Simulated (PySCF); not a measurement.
# TaS3⁻: the SCF solver's settings

Aim: find out which solver settings change the answer for TaS3⁻.

Method: method and basis as typed in the scripts; program: PySCF 2.14.0.

3 further runs of the same task are left out: 3 that didn't finish.

## 1. Starting geometry

TaS3⁻: 4 atoms, charge -1, spin multiplicity 1.

Bond lengths: Ta1–S2 2.223 Å, Ta1–S3 2.223 Å, Ta1–S4 2.223 Å. Angles: S2–Ta1–S3 112.8°, S2–Ta1–S4 112.8°, S3–Ta1–S4 112.8°.

Coordinates:

```
atom     x (Å)     y (Å)     z (Å)
 Ta1   0.00000   0.00000  -0.21110
  S2   2.13770   0.00000   0.39820
  S3  -1.06880   1.85130   0.39820
  S4  -1.06890  -1.85130   0.39820
```

## 2. Base script

Contents of input.py:

```python
from pyscf import gto, scf

mol = gto.M(
    atom='Ta 0 0 -0.2111; S 2.1377 0 0.3982; S -1.0688 1.8513 0.3982; S -1.0689 -1.8513 0.3982',
    basis='sbkjc',
    ecp={'Ta': 'sbkjc', 'S': 'sbkjc'},
    charge=-1,
    spin=0,
    verbose=4,
)
mf = scf.RHF(mol)
mf = mf.newton()
mf.kernel()
mf.dip_moment()
print('orbital energies (hartree):', mf.mo_energy[..., max(0, mol.nelec[1]-3):mol.nelec[0]+3].round(4))
```

Run with:

```sh
> OMP_NUM_THREADS=1 python input.py
```

Its log is not repeated here.

In short: E(SCF) = -87.101695 Eh, 5 macro-iterations.

The dipole of an ion depends on the origin.

## 3. Convergence threshold 1e-05 hartree

Run 1 changes convergence threshold: default → 1e-05 hartree.

Changes to input.py since step 2:

```diff
@@ -11,2 +11,3 @@
 mf = scf.RHF(mol)
+mf.conv_tol = 1e-05
 mf = mf.newton()
```

Run with:

```sh
> OMP_NUM_THREADS=1 python input.py
```

The log of the run:

```text
PySCF version 2.14.0

[INPUT] verbose = 4
[INPUT] num. atoms = 4
[INPUT] num. electrons = 32
[INPUT] charge = -1
[INPUT] spin (= nelec alpha-beta = 2S) = 0
[INPUT] symmetry False subgroup None
[INPUT] Mole.unit = angstrom
[INPUT] Symbol           X                Y                Z      unit          X                Y                Z       unit  Magmom
[INPUT]  1 Ta     0.000000000000   0.000000000000  -0.211100000000 AA    0.000000000000   0.000000000000  -0.398921184896 Bohr   0.0
[INPUT]  2 S      2.137700000000   0.000000000000   0.398200000000 AA    4.039667536483   0.000000000000   0.752488942802 Bohr   0.0
[INPUT]  3 S     -1.068800000000   1.851300000000   0.398200000000 AA   -2.019739281935   3.498449974407   0.752488942802 Bohr   0.0
[INPUT]  4 S     -1.068900000000  -1.851300000000   0.398200000000 AA   -2.019928254548  -3.498449974407   0.752488942802 Bohr   0.0

nuclear repulsion = 71.1423611647262
number of shells = 23
number of NR pGTOs = 101
number of NR cGTOs = 55
basis = sbkjc
ecp = {'Ta': 'sbkjc', 'S': 'sbkjc'}

******** <class 'pyscf.soscf.newton_ah.SecondOrderRHF'> ********
method = SecondOrderRHF
initial guess = minao
damping factor = 0
level_shift factor = 0
DIIS = <class 'pyscf.scf.diis.CDIIS'>
diis_start_cycle = 1
diis_space = 8
diis_damp = 0
SCF conv_tol = 1e-05
SCF conv_tol_grad = None
SCF max_cycles = 50
direct_scf = True
direct_scf_tol = 1e-13
******** <class 'pyscf.scf.hf.RHF'> Newton solver flags ********
SCF tol = 1e-05
conv_tol_grad = None
max. SCF cycles = 50
direct_scf = True
direct_scf_tol = 1e-13
max_cycle_inner = 12
max_stepsize = 0.05
ah_start_tol = 1e+09
ah_level_shift = 0
ah_conv_tol = 1e-12
ah_lindep = 1e-14
ah_start_cycle = 1
ah_max_cycle = 40
ah_grad_trust_region = 2.5
kf_interval = 4
kf_trust_region = 5
canonicalization = True
Set conv_tol_grad to 0.00316228
Initial guess from minao.
  HOMO = -0.13673915209589  LUMO = 0.058324776660764  gap/eV = 5.30796
Initial guess E= -86.285918706953  |g|= 1.37637
macro= 0  E= -87.0123457012296  delta_E= -0.726427  |g|= 0.496285  3 KF 16 JK
macro= 1  E= -87.0948636263804  delta_E= -0.0825179  |g|= 0.102772  3 KF 9 JK
macro= 2  E= -87.1016926614849  delta_E= -0.00682904  |g|= 0.0129358  2 KF 8 JK
macro= 3  E= -87.1016937842754  delta_E= -1.12279e-06  |g|= 0.00159761  1 KF 3 JK
Canonicalize SCF orbitals
macro X = 4  E=-87.1016937842754  |g|= 0.00159761  total 10 KF 41 JK
converged SCF energy = -87.1016937842754

WARN: System has nonzero charge -1; the dipole moment is origin-dependent.
Location of origin: [0. 0. 0.]

Dipole moment(X, Y, Z, Debye): -0.00002,  0.00033, -5.40623
orbital energies (hartree): [-0.2013 -0.2013 -0.1604  0.1055  0.1826  0.1826]
```

It took 1.7 s on 1 thread of Arm Neoverse N1, shared host; peak memory 0.13 GiB.

Outcome: E(SCF) = -87.101694 Eh (no change), 4 macro-iterations.

## 4. Level shift 0.1 hartree

Run 2 changes level shift: none → 0.1 hartree.

Changes to input.py since step 2:

```diff
@@ -11,2 +11,3 @@
 mf = scf.RHF(mol)
+mf.level_shift = 0.1
 mf = mf.newton()
```

Run with:

```sh
> OMP_NUM_THREADS=1 python input.py
```

The log of the run:

```text
[... 26 set-up lines left out, the same as in an earlier log ...]
level_shift factor = 0.1
[... 4 set-up lines left out, the same as in an earlier log ...]
SCF conv_tol = 1e-09
[... 5 set-up lines left out, the same as in an earlier log ...]
SCF tol = 1e-09
[... 16 set-up lines left out, the same as in an earlier log ...]
Set conv_tol_grad to 3.16228e-05
[... 3 set-up lines left out, the same as in an earlier log ...]
macro= 0  E= -87.0123457012296  delta_E= -0.726427  |g|= 0.496285  3 KF 16 JK
macro= 1  E= -87.0948636263804  delta_E= -0.0825179  |g|= 0.102772  3 KF 9 JK
macro= 2  E= -87.1016926614824  delta_E= -0.00682904  |g|= 0.0129358  3 KF 10 JK
macro= 3  E= -87.1016947213296  delta_E= -2.05985e-06  |g|= 0.000143272  2 KF 9 JK
macro= 4  E= -87.1016947213296  delta_E= 2.84217e-14  |g|= 6.90222e-06  1 KF 2 JK
Canonicalize SCF orbitals
macro X = 5  E=-87.1016947213296  |g|= 6.90222e-06  total 13 KF 52 JK
converged SCF energy = -87.1016947213296

WARN: System has nonzero charge -1; the dipole moment is origin-dependent.
Location of origin: [0. 0. 0.]

Dipole moment(X, Y, Z, Debye): -0.00002,  0.00037, -5.41178
orbital energies (hartree): [-0.2013 -0.2013 -0.1603  0.1054  0.1825  0.1825]
```

It took 1.8 s on 1 thread of Arm Neoverse N1, shared host.

Outcome: E(SCF) = -87.101695 Eh (no change), 5 macro-iterations.

## 5. Side by side

```
                                run  E(SCF) (hartree)  from base (eV)   cycles  gap (eV)
                               base        -87.101695               0  5 macro      7.23
convergence threshold 1e-05 hartree        -87.101694          0.0000  4 macro      7.24
            level shift 0.1 hartree        -87.101695          0.0000  5 macro      7.23
```

Wall time on 1 thread of Arm Neoverse N1, shared host, start-up included: base 1.8 s; convergence threshold 1e-05 hartree 1.7 s; level shift 0.1 hartree 1.8 s.

Distance from each run's final energy (log10 hartree) by cycle:

```
                                run  cycle 1  cycle 2  cycle 3  cycle 5  cycle 8  cycle 12
                               base     -1.0     -2.2     -5.7    < -11     done      done
convergence threshold 1e-05 hartree     -1.0     -2.2     -5.9     done     done      done
            level shift 0.1 hartree     -1.0     -2.2     -5.7    < -11     done      done
```

With convergence threshold 1e-05 hartree or level shift 0.1 hartree the SCF ends at the base energy. The cycles with level shift 0.1 hartree repeat those of the base digit for digit, so the setting never acted.
